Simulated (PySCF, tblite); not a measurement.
# C6H13N: diradical character, part 2 of 2

tblite 0.8.0 and PySCF 2.14.0. Atoms count from 0. Earlier steps stand in the parts before.

## 8. Diradical character: LC-wPBE/ANO-RCC-VDZP, X2C in tetrahydrofuran, geometry of multiplicity 3

Job settings and geometry (Å):

```
{"job": {"kind": "bs", "xc": "LC-wPBE", "basis": "ANO-RCC-VDZP", "rks": true, "grid": 1, "x2c": true, "solvent": "tetrahydrofuran"}, "charge": 0, "high_spin_multiplicity": 3}
C      3.451801     0.130347    -0.601532
C      2.232966    -0.569022    -0.120938
C      0.923222     0.165273    -0.456012
C     -0.264377    -0.570265     0.064174
N     -1.551061    -0.083283    -0.116820
C     -1.769050     1.337985    -0.129305
C     -2.615380    -0.847470     0.476940
H      3.805218     0.002754    -1.628502
H      3.924677     0.912086    -0.000619
H      2.180695    -1.581795    -0.558413
H      2.273306    -0.703590     0.973674
H      0.976041     1.185323    -0.033647
H      0.867477     0.306078    -1.558299
H     -0.209310    -1.663724     0.104817
H     -1.672055     1.801035     0.876686
H     -1.056649     1.836176    -0.800713
H     -2.782672     1.552191    -0.501056
H     -2.703537    -0.686726     1.572037
H     -2.443136    -1.920851     0.308586
H     -3.578571    -0.580866     0.014270
```

With the program's defaults for keys left out, this is: LC-wPBE/ANO-RCC-VDZP high-spin, broken-symmetry and restricted single points, scalar X2C, IEF-PCM tetrahydrofuran.

Standard output:

```text
high-spin state, multiplicity 3
final grid: 68336 points
cycle   1  E = -291.0933152062  dE =  9.016e-01  |g| = 1.814e-01  |ddm| = 4.302e+00
cycle   2  E = -291.1216654786  dE = -2.835e-02  |g| = 6.691e-02  |ddm| = 3.448e-01
cycle   3  E = -291.1246222172  dE = -2.957e-03  |g| = 4.202e-02  |ddm| = 1.370e-01
cycle   4  E = -291.1258032380  dE = -1.181e-03  |g| = 1.282e-02  |ddm| = 6.590e-02
cycle   5  E = -291.1259750256  dE = -1.718e-04  |g| = 5.634e-03  |ddm| = 2.684e-02
cycle   6  E = -291.1260384755  dE = -6.345e-05  |g| = 2.649e-03  |ddm| = 2.095e-02
cycle   7  E = -291.1260536584  dE = -1.518e-05  |g| = 1.005e-03  |ddm| = 1.095e-02
cycle   8  E = -291.1260560175  dE = -2.359e-06  |g| = 4.296e-04  |ddm| = 4.362e-03
cycle   9  E = -291.1260564492  dE = -4.318e-07  |g| = 1.571e-04  |ddm| = 2.001e-03
cycle  10  E = -291.1260562919  dE =  1.573e-07  |g| = 5.296e-05  |ddm| = 7.229e-04
cycle  11  E = -291.1260562973  dE = -5.398e-09  |g| = 2.253e-05  |ddm| = 2.190e-04
converged SCF energy = -291.1260562973

broken-symmetry state, M_S = 0, start: spins of the second site flipped
final grid: 68336 points
cycle   1  E = -291.1254038307  dE = -3.338e-03  |g| = 1.915e-02  |ddm| = 1.051e-01
cycle   2  E = -291.1258040908  dE = -4.003e-04  |g| = 7.862e-03  |ddm| = 3.994e-02
cycle   3  E = -291.1259028709  dE = -9.878e-05  |g| = 2.548e-03  |ddm| = 2.683e-02
cycle   4  E = -291.1259104559  dE = -7.585e-06  |g| = 1.789e-03  |ddm| = 6.098e-03
cycle   5  E = -291.1259133341  dE = -2.878e-06  |g| = 2.682e-04  |ddm| = 4.230e-03
cycle   6  E = -291.1259134590  dE = -1.249e-07  |g| = 1.346e-04  |ddm| = 8.990e-04
cycle   7  E = -291.1259134849  dE = -2.597e-08  |g| = 3.665e-05  |ddm| = 4.951e-04
cycle   8  E = -291.1259134879  dE = -2.949e-09  |g| = 1.702e-05  |ddm| = 1.741e-04
converged SCF energy = -291.1259134879

<S^2> high spin = 2.0093, broken symmetry = 1.0096
E(HS) - E(BS) = -31.34 cm-1
J_noodleman = 31.34 cm-1
J_unprojected = 15.67 cm-1
J_yamaguchi = 31.35 cm-1

restricted closed-shell singlet
final grid: 68336 points
cycle   1  E = -290.1803258558  dE =  7.380e-01  |g| = 1.604e+00  |ddm| = 3.563e+00
cycle   2  E = -289.3442385402  dE =  8.361e-01  |g| = 2.495e+00  |ddm| = 4.256e+00
cycle   3  E = -290.8723159760  dE = -1.528e+00  |g| = 7.663e-01  |ddm| = 1.925e+00
cycle   4  E = -291.0306787001  dE = -1.584e-01  |g| = 2.604e-01  |ddm| = 8.058e-01
cycle   5  E = -291.0489289425  dE = -1.825e-02  |g| = 8.168e-02  |ddm| = 3.719e-01
cycle   6  E = -291.0507706817  dE = -1.842e-03  |g| = 2.658e-02  |ddm| = 1.569e-01
cycle   7  E = -291.0509292440  dE = -1.586e-04  |g| = 4.197e-03  |ddm| = 3.008e-02
cycle   8  E = -291.0509410873  dE = -1.184e-05  |g| = 2.284e-03  |ddm| = 2.072e-02
cycle   9  E = -291.0509441891  dE = -3.102e-06  |g| = 1.022e-03  |ddm| = 9.810e-03
cycle  10  E = -291.0509451293  dE = -9.402e-07  |g| = 3.065e-04  |ddm| = 5.519e-03
cycle  11  E = -291.0509454845  dE = -3.552e-07  |g| = 1.818e-04  |ddm| = 4.009e-03
cycle  12  E = -291.0509457044  dE = -2.199e-07  |g| = 1.409e-04  |ddm| = 3.157e-03
cycle  13  E = -291.0509458300  dE = -1.255e-07  |g| = 1.151e-04  |ddm| = 2.577e-03
cycle  14  E = -291.0509460228  dE = -1.928e-07  |g| = 8.524e-05  |ddm| = 4.275e-03
cycle  15  E = -291.0509461993  dE = -1.766e-07  |g| = 5.588e-05  |ddm| = 4.724e-03
cycle  16  E = -291.0509462484  dE = -4.904e-08  |g| = 3.231e-05  |ddm| = 3.399e-03
cycle  17  E = -291.0509462568  dE = -8.461e-09  |g| = 1.125e-05  |ddm| = 1.690e-03
converged SCF energy = -291.0509462568
```

It took 50 s on 1 thread of AMD EPYC 9R45, shared host; peak memory 1.3 GiB.

From this job:

| quantity | value |
| --- | --- |
| J (Yamaguchi) | 31 cm⁻¹ |
| low less high spin, projected | 0.2 kcal/mol |
| closed shell less high spin (no spin gap: the broken-symmetry state lies far lower) | 47.1 kcal/mol |

## 9. Diradical character: LC-wPBE/def2-SVP, other SCF options, geometry of multiplicity 3

Settings changed since step 8:

```diff
@@ -1,2 +1,2 @@
-{"job": {"kind": "bs", "xc": "LC-wPBE", "basis": "ANO-RCC-VDZP", "rks": true, "grid": 1, "x2c": true, "solvent": "tetrahydrofuran"}, "charge": 0, "high_spin_multiplicity": 3}
+{"job": {"kind": "bs", "xc": "LC-wPBE", "basis": "def2-SVP", "rks": true, "grid": 1, "scf": {"conv": 0.01, "max_cycle": 80}}, "charge": 0, "high_spin_multiplicity": 3}
 C      3.451801     0.130347    -0.601532
```

Level: LC-wPBE/def2-SVP high-spin, broken-symmetry and restricted single points, gas phase.

Standard output:

```text
high-spin state, multiplicity 3
final grid: 68336 points
cycle   1  E = -290.6708418289  dE =  8.634e-01  |g| = 1.867e-01  |ddm| = 3.109e+00
cycle   2  E = -290.7005914526  dE = -2.975e-02  |g| = 7.201e-02  |ddm| = 3.596e-01
cycle   3  E = -290.7037358093  dE = -3.144e-03  |g| = 4.319e-02  |ddm| = 1.357e-01
converged SCF energy = -290.7037358093

broken-symmetry state, M_S = 0, start: spins of the second site flipped
final grid: 68336 points
cycle   1  E = -290.7037929565  dE = -3.784e-03  |g| = 4.452e-02  |ddm| = 1.643e-01
converged SCF energy = -290.7037929565

<S^2> high spin = 2.0057, broken symmetry = 1.0032
E(HS) - E(BS) = 12.54 cm-1
J_noodleman = -12.54 cm-1
J_unprojected = -6.27 cm-1
J_yamaguchi = -12.51 cm-1

restricted closed-shell singlet
final grid: 68336 points
cycle   1  E = -289.5329773451  dE =  8.931e-01  |g| = 1.748e+00  |ddm| = 2.853e+00
cycle   2  E = -278.3011505842  dE =  1.123e+01  |g| = 5.024e+00  |ddm| = 1.166e+01
cycle   3  E = -290.2560635760  dE = -1.195e+01  |g| = 1.065e+00  |ddm| = 1.122e+01
cycle   4  E = -290.4774821256  dE = -2.214e-01  |g| = 6.295e-01  |ddm| = 9.850e-01
cycle   5  E = -290.5457848713  dE = -6.830e-02  |g| = 3.304e-01  |ddm| = 3.963e-01
cycle   6  E = -290.5854612861  dE = -3.968e-02  |g| = 9.542e-02  |ddm| = 7.269e-01
cycle   7  E = -290.5934951926  dE = -8.034e-03  |g| = 1.493e-01  |ddm| = 6.487e-01
cycle   8  E = -290.5968655670  dE = -3.370e-03  |g| = 1.382e-01  |ddm| = 2.845e-01
cycle   9  E = -290.5987985111  dE = -1.933e-03  |g| = 1.235e-01  |ddm| = 1.463e-01
cycle  10  E = -290.6035784072  dE = -4.780e-03  |g| = 5.603e-02  |ddm| = 3.971e-01
converged SCF energy = -290.6035784072
```

It took 16 s on 1 thread of AMD EPYC 9R45, shared host; peak memory 0.9 GiB.

Diagnosis: the input is at fault (SCF threshold too loose), so its values are no properties of the molecule.

## 10. The levels compared

J for H = −2J S1·S2; the gap is low spin less high spin (projected; unprojected where the broken-symmetry state collapsed; or NEVPT2):

```csv
step,level,geometry,J (cm⁻¹),gap (kcal/mol),time
4,"CASSCF and SC-NEVPT2/def2-SVP (2,2)",geometry of multiplicity 3,36,0.2,6.9 s
6,LC-wPBE/def2-SVP,geometry of multiplicity 3,28,0.2,30 s
7,"CASSCF and SC-NEVPT2/x2c-SVPall, X2C (2,2)",geometry of multiplicity 3,36,0.2,6.8 s
8,"LC-wPBE/ANO-RCC-VDZP, X2C in tetrahydrofuran",geometry of multiplicity 3,31,0.2,50 s
```

CASSCF times leave out a start SCF that an earlier step had already made.

## 11. Summary of results

What follows sums up all 2 parts.

```
                                                                                             quantity                                                                          value
                 J (CASSCF) (step 4, CASSCF and SC-NEVPT2/def2-SVP (2,2), geometry of multiplicity 3)                                                                        44 cm⁻¹
                 J (NEVPT2) (step 4, CASSCF and SC-NEVPT2/def2-SVP (2,2), geometry of multiplicity 3)                                                                        36 cm⁻¹
low less high spin (NEVPT2) (step 4, CASSCF and SC-NEVPT2/def2-SVP (2,2), geometry of multiplicity 3)                                                                   0.2 kcal/mol
         diradical index y0 (step 4, CASSCF and SC-NEVPT2/def2-SVP (2,2), geometry of multiplicity 3)                                                                           0.99
                                                                       J (geometry of multiplicity 3)  28 (LC-wPBE/def2-SVP) to 36 cm⁻¹ (CASSCF and SC-NEVPT2/x2c-SVPall, X2C (2,2))
                                                                                                 runs                                             0 failed, 1 ended on unsound input
```

What this shows: Step 5 is set aside for J and the spin gap: the orbitals were optimised for multiplicity 1 alone, so the other state lies too high. The levels (geometry of multiplicity 3) with a meaningful J put the high-spin state lower (ferromagnetic coupling), from 28 to 36 cm⁻¹.
